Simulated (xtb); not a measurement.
**triplet GeSi3H9F at 3 levels**

Wanted: a comparison of 3 runs (GFN2-xTB, GFN0-xTB, GFN1-xTB) of triplet GeSi3H9F. 

The results are computed with xtb 6.7.1.

10 further runs of the same task are left out: 10 set aside as unsound or not needed.

### Step 1. Starting point

GeSi3H9F has 14 atoms, charge 0, and is taken as a triplet. SMILES of the parent species: `F[SiH2][GeH2][SiH2][SiH3]`. Geometry: a GFN2-xTB relaxation, a rough one for these elements and not checked as a minimum. This is one conformer, not always the lowest. That shape belongs to the parent species and isn't relaxed for this state.

Bond lengths: F1–Si2 1.620 Å, Si2–Ge3 2.332 Å, Ge3–Si4 2.361 Å, Si4–Si5 2.318 Å, Si2–H6 1.458 Å, Si2–H7 1.458 Å, Ge3–H8 1.518 Å, Ge3–H9 1.519 Å, Si4–H10 1.471 Å, Si4–H11 1.470 Å, Si5–H12 1.466 Å, Si5–H13 1.464 Å, Si5–H14 1.467 Å. Some angles: F1–Si2–Ge3 105.0°, Si2–Ge3–Si4 121.1°, Ge3–Si4–Si5 110.6°, F1–Si2–H6 103.2°, F1–Si2–H7 102.9°, Ge3–Si2–H6 117.3°, Ge3–Si2–H7 115.7°, Si2–Ge3–H8 107.9°, Si2–Ge3–H9 106.1°, Si4–Ge3–H8 112.0°.

### Step 2. Energy and gradient at GFN2-xTB (run 1)

Input file coord:

```
$coord
     -4.392857349305      1.503881844500      1.975481896161  f
     -2.715744310961     -0.004705418050      4.044202879312  si
      0.265393136942     -2.237492423341      1.690454504784  ge
      0.826509515128     -1.445413718204     -2.663587869921  si
      1.920755427592      2.740858771157     -3.342339699364  si
     -4.593338393867     -1.471907678471      5.426291875079  h
     -1.719253930923      2.022422693097      5.622010809807  h
     -0.093881593871     -5.031263525987      2.237208964422  h
      2.774892738662     -1.879653884382      3.036846574057  h
      2.708544454426     -3.241938550363     -3.641256577758  h
     -1.538596113409     -2.145519452855     -3.942119874059  h
      0.188802537111      4.463155161141     -2.037124762347  h
      1.905656515856      3.431629258753     -6.022009138606  h
      4.463136263880      3.295984717527     -2.384078478828  h
$end
```

The run is started by

```
$ xtb coord --uhf 2 --gfn2 --grad -P 1 > run.log 2> xtb.err
```

Log:

```text
* xtb version 6.7.1
[...]
          :  # basis functions                  53          :
[...]
          :  # electrons                        32          :
[...]
          :  Hamiltonian                  GFN2-xTB          :
[...]
          :  net charge                          0          :
          :  unpaired electrons                  2          :
[...]
   *** convergence criteria satisfied after 25 iterations ***
[...]
         ::                     SUMMARY                     ::
         :::::::::::::::::::::::::::::::::::::::::::::::::::::
         :: total energy             -16.352005169516 Eh    ::
         :: gradient norm              0.043501032181 Eh/a0 ::
         :: HOMO-LUMO gap              0.295390415329 eV    ::
         ::.................................................::
         :: SCC energy               -16.454276209126 Eh    ::
         :: -> isotropic ES            0.032425936539 Eh    ::
         :: -> anisotropic ES          0.003498732656 Eh    ::
         :: -> anisotropic XC         -0.001384696714 Eh    ::
         :: -> dispersion             -0.011022431178 Eh    ::
         :: repulsion energy           0.102271039610 Eh    ::
         :: add. restraining           0.000000000000 Eh    ::
         :: total charge               0.000000000000 e     ::
         :::::::::::::::::::::::::::::::::::::::::::::::::::::
[...]
        17        0.9967           -0.2163713              -5.8878 (HOMO)
        18        0.0033           -0.2055159              -5.5924 (LUMO)
[...]
          | TOTAL ENERGY              -16.352005169516 Eh   |
          | GRADIENT NORM               0.043501032181 Eh/α |
          | HOMO-LUMO GAP               0.295390415329 eV   |
           -------------------------------------------------
[...]
```

Standard error:

```text
normal termination of xtb
```

It took 0.067 s on 1 thread of Intel Xeon Platinum 8375C at 2.90GHz (Ice Lake), shared host.

### Step 3. Energy and forces at GFN0-xTB (run 2)

Input file start.xyz:

```xyz
14
start
F     -2.324600     0.795820     1.045380
Si    -1.437110    -0.002490     2.140100
Ge     0.140440    -1.184030     0.894550
Si     0.437370    -0.764880    -1.409510
Si     1.016420     1.450400    -1.768690
H     -2.430690    -0.778900     2.871470
H     -0.909790     1.070220     2.975040
H     -0.049680    -2.662430     1.183880
H      1.468410    -0.994670     1.607030
H      1.433300    -1.715560    -1.926870
H     -0.814190    -1.135360    -2.086080
H      0.099910     2.361800    -1.078000
H      1.008430     1.815940    -3.186710
H      2.361790     1.744160    -1.261600
```

The run is started by

```
$ xtb start.xyz --json --gfn 0 --grad --uhf 2 > xtb.out 2> xtb.err
```

Log:

```text
* xtb version 6.7.1
[...]
          :  # basis functions                  62          :
[...]
          :  # electrons                        32          :
[...]
 Zeroth order Hamiltonian       ...        0 min,  0.001 sec ( 10.631%)
[...]
         ::                     SUMMARY                     ::
         :::::::::::::::::::::::::::::::::::::::::::::::::::::
         :: total energy             -16.370901454774 Eh    ::
         :: gradient norm              0.053102959463 Eh/a0 ::
         :: HOMO-LUMO gap              0.156573743633 eV    ::
         ::.................................................::
         :: H0 energy                -16.348605697550 Eh    ::
         :: repulsion energy           0.141624971877 Eh    ::
         :: electrostat energy        -0.159740383898 Eh    ::
         :: -> Gsolv                   0.000000000000 Eh    ::
         ::    -> Gsasa                0.000000000000 Eh    ::
         ::    -> Gshift               0.000000000000 Eh    ::
         :: dispersion energy         -0.004180345203 Eh    ::
         :: short-range corr.          0.000000000000 Eh    ::
         :: add. restraining           0.000000000000 Eh    ::
         :: total charge               0.000000000000 e     ::
         :::::::::::::::::::::::::::::::::::::::::::::::::::::
[...]
        17        0.9448           -0.2609216              -7.1000 (HOMO)
        18        0.0385           -0.2551676              -6.9435 (LUMO)
[...]
          | TOTAL ENERGY              -16.370901454774 Eh   |
          | GRADIENT NORM               0.053102959463 Eh/α |
          | HOMO-LUMO GAP               0.156573743633 eV   |
           -------------------------------------------------
[...]
```

Standard error:

```text
normal termination of xtb
```

Wall time 0.06 s (1 thread of Intel Xeon Platinum 8375C at 2.90GHz (Ice Lake), shared host).

### Step 4. Energy and forces at GFN1-xTB (run 3)

Input file xtb.inp:

```
$chrg 0
$spin 2
$end
```

coord is that of step 2.

The run is started by

```
$ xtb coord --grad --gfn 1 -I xtb.inp --json > run.log
```

Log:

```text
* xtb version 6.7.1
[...]
          :  # basis functions                  62          :
[...]
          :  # electrons                        32          :
[...]
          :  Hamiltonian                  GFN1-xTB          :
[...]
          :  net charge                          0          :
          :  unpaired electrons                  2          :
[...]
   *** convergence criteria satisfied after 15 iterations ***
[...]
         ::                     SUMMARY                     ::
         :::::::::::::::::::::::::::::::::::::::::::::::::::::
         :: total energy             -17.160319683056 Eh    ::
         :: gradient norm              0.042040811896 Eh/a0 ::
         :: HOMO-LUMO gap              0.194524385759 eV    ::
         ::.................................................::
         :: SCC energy               -17.266105707066 Eh    ::
         :: -> electrostatic           0.027669476311 Eh    ::
         :: repulsion energy           0.111721199018 Eh    ::
         :: dispersion energy         -0.005935175008 Eh    ::
         :: halogen bond corr.         0.000000000000 Eh    ::
         :: add. restraining           0.000000000000 Eh    ::
         :: total charge              -0.000000000000 e     ::
         :::::::::::::::::::::::::::::::::::::::::::::::::::::
[...]
        17        0.9773           -0.2636395              -7.1740 (HOMO)
        18        0.0227           -0.2564909              -6.9795 (LUMO)
[...]
          | TOTAL ENERGY              -17.160319683056 Eh   |
          | GRADIENT NORM               0.042040811896 Eh/α |
          | HOMO-LUMO GAP               0.194524385759 eV   |
           -------------------------------------------------
[...]
```

Standard error:

```text
normal termination of xtb
```

Run time: 0.1 s. Hardware: 1 thread of Intel Xeon Platinum 8375C at 2.90GHz (Ice Lake), shared host.

### Step 5. Overview of the runs

```tsv
run	level	energy (Eh)	dipole moment (D)	HOMO energy (eV)	LUMO energy (eV)	wall time
1	GFN2-xTB	-16.352005	1.25	-5.89	-5.59	0.067 s
2	GFN0-xTB	-16.370901	5.53	-7.10	-6.94	0.06 s
3	GFN1-xTB	-17.160320	1.34	-7.17	-6.98	0.1 s
```

### Step 6. Results

| quantity | value |
| --- | --- |
| run 3: total energy | -17.16032 Eh |
| run 3: dipole moment | 1.34 D |
| run 3: HOMO energy (partly filled) | -7.17 eV |
| run 3: LUMO energy | -6.98 eV |
| run 3: dispersion energy | -15.58 kJ/mol |
| run 3: largest force on an atom | 1.359 eV/Å |

In words: The dipole moment (its size) runs from 1.25 D (GFN2-xTB) to 5.53 D (GFN0-xTB). Force-field and semi-empirical energies have zeros of their own, so their totals don't compare. All runs together took 0.23 s, the longest 0.1 s.
